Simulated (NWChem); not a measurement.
Species: C$_{4}$N$_{4}$O$_{4}$Si; SMILES O=C=N[Si](N=C=O)(N=C=O)N=C=O

```xyz
13

O      2.3629     2.3629     2.3624
C      1.6825     1.6825     1.6823
N      0.9835     0.9835     0.9836
Si     0.0000     0.0000     0.0000
N      0.9835    -0.9835    -0.9836
C      1.6825    -1.6825    -1.6823
O      2.3629    -2.3629    -2.3624
N     -0.9835     0.9835    -0.9836
C     -1.6825     1.6825    -1.6823
O     -2.3629     2.3629    -2.3624
N     -0.9835    -0.9835     0.9836
C     -1.6825    -1.6825     1.6823
O     -2.3629    -2.3629     2.3624
```
Atoms are numbered in this order, from 1.

Program: NWChem. Coordinates come from a PBE-D3(BJ)/def2-SVP optimisation. No frequency run checked for a minimum. Level: B3LYP/def2-SVP with SMD (1 M gas to 1 M solution), gas-phase geometry. Reactions with the solvent are ignored.

| solvent | dielectric constant | solvation free energy (kcal/mol) | cavity-dispersion-structure term (kcal/mol) |
|---|---|---|---|
| water | 78.4 | [?] | [?] |
| 1,4-dioxane | 2.21 | -2.3 | 0.1 |
| acetonitrile | 35.7 | -1.9 | 3.0 |
| diethyl ether | 4.24 | -4.8 | -1.4 |

Problem. Fill in the missing entries.

Solution. 
- water, solvation free energy (kcal/mol): 9.1
- water, cavity-dispersion-structure term (kcal/mol): 17.5
